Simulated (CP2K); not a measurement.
# C2H5AlBN (SMILES B[C]1=C[NH][AlH]1) at PBE/DZVP-MOLOPT-SR-GTH (core potential)

What is the vertical singlet–triplet gap of C2H5AlBN at PBE/DZVP-MOLOPT-SR-GTH (core potential)? 

The calculation is run with CP2K 2026.2.

1 further run of the same task is left out (set aside as unsound or not needed).

## (1) The molecule

C2H5AlBN: 10 atoms, total charge 0, spin state singlet. SMILES: `B[C]1=C[NH][AlH]1`. Geometry: relaxed at PBE0-D4/def2-TZVP.

Bond lengths: B1–C2 1.492 Å, C2–C3 1.391 Å, C3–N4 1.360 Å, C2–Al5 1.916 Å, N4–Al5 1.853 Å, B1–H6 1.207 Å, B1–H7 1.201 Å, C3–H8 1.094 Å, N4–H9 1.004 Å, Al5–H10 1.581 Å. Some angles: B1–C2–C3 124.0°, B1–C2–Al5 153.2°, C3–C2–Al5 82.9°, C2–C3–N4 115.0°, C3–N4–Al5 86.1°, C2–Al5–N4 76.0°, C2–B1–H6 119.4°, C2–B1–H7 122.5°, C2–C3–H8 124.7°, N4–C3–H8 120.3°.

## (2) A single-point energy at PBE/DZVP-MOLOPT-SR-GTH (core potential)

The input, molecule.xyz:

```xyz
10

B     -1.253000     0.576700    -1.418700
C     -0.143800     0.242800    -0.478800
C     -0.315000    -0.471300     0.702300
N      0.820900    -0.673500     1.422800
Al     1.688500     0.264900     0.080500
H     -2.375700     0.217000    -1.161700
H     -1.076200     1.195400    -2.432600
H     -1.273000    -0.859200     1.061700
H      0.792000    -1.179400     2.289700
H      3.218400     0.635500    -0.062200
```

The input, mol.inp:

```
&GLOBAL
    PROJECT_NAME mol
    RUN_TYPE ENERGY
    PRINT_LEVEL MEDIUM
&END GLOBAL
&FORCE_EVAL
    METHOD QUICKSTEP
    &DFT
        BASIS_SET_FILE_NAME BASIS_MOLOPT
        POTENTIAL_FILE_NAME GTH_POTENTIALS
        # Quickstep
        &QS
            METHOD GPW
            EPS_DEFAULT 1.0E-10
        &END QS
        # real-space grids
        &MGRID
            CUTOFF 400
            REL_CUTOFF 50
            NGRIDS 4
        &END MGRID
        # no periodic images
        &POISSON
            PERIODIC NONE
            POISSON_SOLVER MULTIPOLE
        &END POISSON
        &SCF
            SCF_GUESS ATOMIC
            EPS_SCF 1.0E-06
            MAX_SCF 100
            ADDED_MOS 5
            &DIAGONALIZATION
                ALGORITHM STANDARD
            &END DIAGONALIZATION
            &MIXING
                METHOD BROYDEN_MIXING
                ALPHA 0.3
                NBUFFER 8
            &END MIXING
        &END SCF
        # exchange and correlation
        &XC
            &XC_FUNCTIONAL PBE
            &END XC_FUNCTIONAL
        &END XC
        # extra output
        &PRINT
            &MOMENTS
                PERIODIC F
                REFERENCE COM
                MAX_MOMENT 1
            &END MOMENTS
            &MO ON
                ENERGIES T
                OCCUPATION_NUMBERS T
                NDIGITS 6
                &EACH
                    QS_SCF 0
                &END EACH
                ADD_LAST NUMERIC
            &END MO
            &HIRSHFELD OFF
            &END HIRSHFELD
        &END PRINT
    &END DFT
    # structure
    &SUBSYS
        &CELL
            ABC 12.6 9.4 11.7
            PERIODIC NONE
        &END CELL
        &TOPOLOGY
            COORD_FILE_NAME molecule.xyz
            COORD_FILE_FORMAT XYZ
            &CENTER_COORDINATES
            &END CENTER_COORDINATES
        &END TOPOLOGY
        &KIND B
            BASIS_SET DZVP-MOLOPT-SR-GTH-q3
            POTENTIAL GTH-PBE-q3
        &END KIND
        &KIND C
            BASIS_SET DZVP-MOLOPT-SR-GTH-q4
            POTENTIAL GTH-PBE-q4
        &END KIND
        &KIND N
            BASIS_SET DZVP-MOLOPT-SR-GTH-q5
            POTENTIAL GTH-PBE-q5
        &END KIND
        &KIND Al
            BASIS_SET DZVP-MOLOPT-SR-GTH-q3
            POTENTIAL GTH-PBE-q3
        &END KIND
        &KIND H
            BASIS_SET DZVP-MOLOPT-SR-GTH-q1
            POTENTIAL GTH-PBE-q1
        &END KIND
    &END SUBSYS
&END FORCE_EVAL
```

The run is started by

```bash
$ OMP_NUM_THREADS=1 cp2k.psmp -i mol.inp -o mol.out
```

Standard output:

```text
CP2K| version string:                                       CP2K version 2026.2
[...]
 GLOBAL| Method name                                                        CP2K
[...]
 GLOBAL| Run type                                                         ENERGY
[...]
 DFT| Spin restricted Kohn-Sham (RKS) calculation                            RKS
 DFT| Multiplicity                                                             1
[...]
 DFT| Charge                                                                   0
[...]
 FUNCTIONAL| PBE:
 QS| Method:                                                                 GPW
[...]
 QS| Density cutoff [a.u.]:                                                200.0
[...]
 QS| Relative density cutoff [a.u.]:                                        25.0
[...]
                             - Atoms:                                         10
[...]
                             - Spherical basis functions:                     90
[...]
 Number of electrons:                                                         24
[...]
     1 NoMix/Diag. 0.30E+00    3.6     1.31759865       -28.2926018148 -2.83E+01
[...]
    22 Broy./Diag. 0.30E+00    4.8     0.00000073       -29.0858055274 -4.08E-06
  *** SCF run converged in    22 steps ***
[...]
  Overlap energy of the core charge distribution:               0.00000393959401
  Self energy of the core charge distribution:                -70.27433930679535
  Core Hamiltonian energy:                                     21.38893368027235
  Hartree energy:                                              29.41562612179778
  Exchange-correlation energy:                                 -9.61602996222330
  Total energy:                                               -29.08580552735452
[...]
                     Mulliken Population Analysis
 #  Atom  Element  Kind  Atomic population                           Net charge
       1     B        1          3.352279                             -0.352279
       2     C        2          4.108405                             -0.108405
       3     C        2          4.004839                             -0.004839
       4     N        3          5.178564                             -0.178564
       5     Al       4          2.751424                              0.248576
       6     H        5          0.931554                              0.068446
       7     H        5          0.931454                              0.068546
       8     H        5          0.927229                              0.072771
       9     H        5          0.883583                              0.116417
      10     H        5          0.930669                              0.069331
 # Total charge                             24.000000                  0.000000
[...]
  Dipole moment [Debye]
    X=  0.2480942E+01 Y= -0.1240299E+01 Z=  0.2943232E+01  Total=      4.0442588
 ENERGY| Total FORCE_EVAL ( QS ) energy [hartree]            -29.085805527354520
[...]
```

Wall time 1.8 min (1 thread of Intel Xeon at 2.70GHz, shared host); peak memory 2 GiB.

## (3) The triplet

The input, qs.inp:

```
&GLOBAL
   PROJECT qs
   RUN_TYPE ENERGY
   PRINT_LEVEL MEDIUM
&END GLOBAL
&FORCE_EVAL
   METHOD Quickstep
   &DFT
      BASIS_SET_FILE_NAME BASIS_MOLOPT
      POTENTIAL_FILE_NAME GTH_POTENTIALS
      CHARGE 0
      MULTIPLICITY 3
      UKS T
      &QS
         METHOD GPW
         EPS_DEFAULT 1.0E-10
      &END QS
      # real-space grids
      &MGRID
         CUTOFF 400
         REL_CUTOFF 50
         NGRIDS 4
      &END MGRID
      &POISSON
         PERIODIC NONE
         POISSON_SOLVER MULTIPOLE
      &END POISSON
      &SCF
         SCF_GUESS ATOMIC
         EPS_SCF 1.0E-05
         MAX_SCF 40
         &OT ON
            MINIMIZER DIIS
            PRECONDITIONER FULL_ALL
         &END OT
         &OUTER_SCF
            EPS_SCF 1.0E-05
            MAX_SCF 2
         &END OUTER_SCF
      &END SCF
      # functional
      &XC
         &XC_FUNCTIONAL PBE
         &END XC_FUNCTIONAL
      &END XC
      &PRINT
         &MOMENTS
            PERIODIC F
            REFERENCE COM
            MAX_MOMENT 1
         &END MOMENTS
         &MO_CUBES
            NLUMO 2
            NHOMO -1
            WRITE_CUBE F
         &END MO_CUBES
         &HIRSHFELD OFF
         &END HIRSHFELD
      &END PRINT
   &END DFT
   &SUBSYS
      &CELL
         ABC [angstrom] 12.6 9.4 11.7
         PERIODIC NONE
      &END CELL
      &COORD
         B      4.625650     5.268700     4.502750
         C      5.734850     4.934800     5.442650
         C      5.563650     4.220700     6.623750
         N      6.699550     4.018500     7.344250
         Al     7.567150     4.956900     6.001950
         H      3.502950     4.909000     4.759750
         H      4.802450     5.887400     3.488850
         H      4.605650     3.832800     6.983150
         H      6.670650     3.512600     8.211150
         H      9.097050     5.327500     5.859250
      &END COORD
      &KIND B
         BASIS_SET DZVP-MOLOPT-SR-GTH-q3
         POTENTIAL GTH-PBE-q3
      &END KIND
      &KIND C
         BASIS_SET DZVP-MOLOPT-SR-GTH-q4
         POTENTIAL GTH-PBE-q4
      &END KIND
      &KIND N
         BASIS_SET DZVP-MOLOPT-SR-GTH-q5
         POTENTIAL GTH-PBE-q5
      &END KIND
      &KIND Al
         BASIS_SET DZVP-MOLOPT-SR-GTH-q3
         POTENTIAL GTH-PBE-q3
      &END KIND
      &KIND H
         BASIS_SET DZVP-MOLOPT-SR-GTH-q1
         POTENTIAL GTH-PBE-q1
      &END KIND
   &END SUBSYS
&END FORCE_EVAL
```

The run is started by

```bash
$ OMP_NUM_THREADS=1 cp2k.psmp -i qs.inp > qs.out 2>&1
```

Standard output, shortened:

```text
CP2K| version string:                                       CP2K version 2026.2
[...]
 GLOBAL| Method name                                                        CP2K
[...]
 GLOBAL| Run type                                                         ENERGY
[...]
 DFT| Spin unrestricted (spin-polarized) Kohn-Sham calculation               UKS
 DFT| Multiplicity                                                             3
[...]
 DFT| Charge                                                                   0
[...]
 FUNCTIONAL| PBE:
 QS| Method:                                                                 GPW
[...]
 QS| Density cutoff [a.u.]:                                                200.0
[...]
 QS| Relative density cutoff [a.u.]:                                        25.0
[...]
                             - Atoms:                                         10
[...]
                             - Spherical basis functions:                     90
[...]
 Number of electrons:                                                         13
[...]
     1 OT DIIS     0.15E+00    4.9     0.10345683       -26.5690625668 -2.66E+01
[...]
    23 OT DIIS     0.15E+00    5.9     0.00000612       -28.9877524798 -1.45E-07
  *** SCF run converged in    23 steps ***
[...]
  Overlap energy of the core charge distribution:               0.00000393959401
  Self energy of the core charge distribution:                -70.27433930679535
  Core Hamiltonian energy:                                     21.52258352820075
  Hartree energy:                                              29.37926310620998
  Exchange-correlation energy:                                 -9.61526374699682
  Total energy:                                               -28.98775247978744
[...]
                     Mulliken Population Analysis
 #  Atom  Element  Kind  Atomic population (alpha,beta) Net charge  Spin moment
       1     B        1         1.799903     1.511734    -0.311637     0.288169
       2     C        2         2.296724     1.742515    -0.039239     0.554209
       3     C        2         2.282102     1.772022    -0.054124     0.510081
       4     N        3         2.737845     2.371874    -0.109719     0.365970
[...]
  Dipole moment [Debye]
    X=  0.1266747E+01 Y= -0.1402637E+01 Z=  0.2817500E+01  Total=      3.3926901
[...]
 HOMO - LUMO gap [eV] :    0.986015
 ENERGY| Total FORCE_EVAL ( QS ) energy [hartree]            -28.987752479787442
[...]
```

It took 6.8 min on 1 thread of Intel Xeon at 2.70GHz, shared host; peak memory 1.4 GiB.

## (4) Summary of results

At PBE/DZVP-MOLOPT-SR-GTH (core potential):

```
                                        quantity         value
                           singlet: total energy  -29.08581 Eh
                          singlet: dipole moment        4.04 D
                            singlet: HOMO energy      -5.27 eV
                            singlet: LUMO energy      -2.33 eV
                          singlet: HOMO–LUMO gap       2.94 eV
                           triplet: total energy  -28.98775 Eh
                          triplet: dipole moment        3.39 D
     triplet: HOMO energy (highest over α and β)      -2.89 eV
                                   triplet: ⟨S²⟩         2.005
vertical energy of the triplet above the singlet      2.668 eV
```

**Reading.** At this shape the triplet lies 2.67 eV (257 kJ/mol) above the singlet.
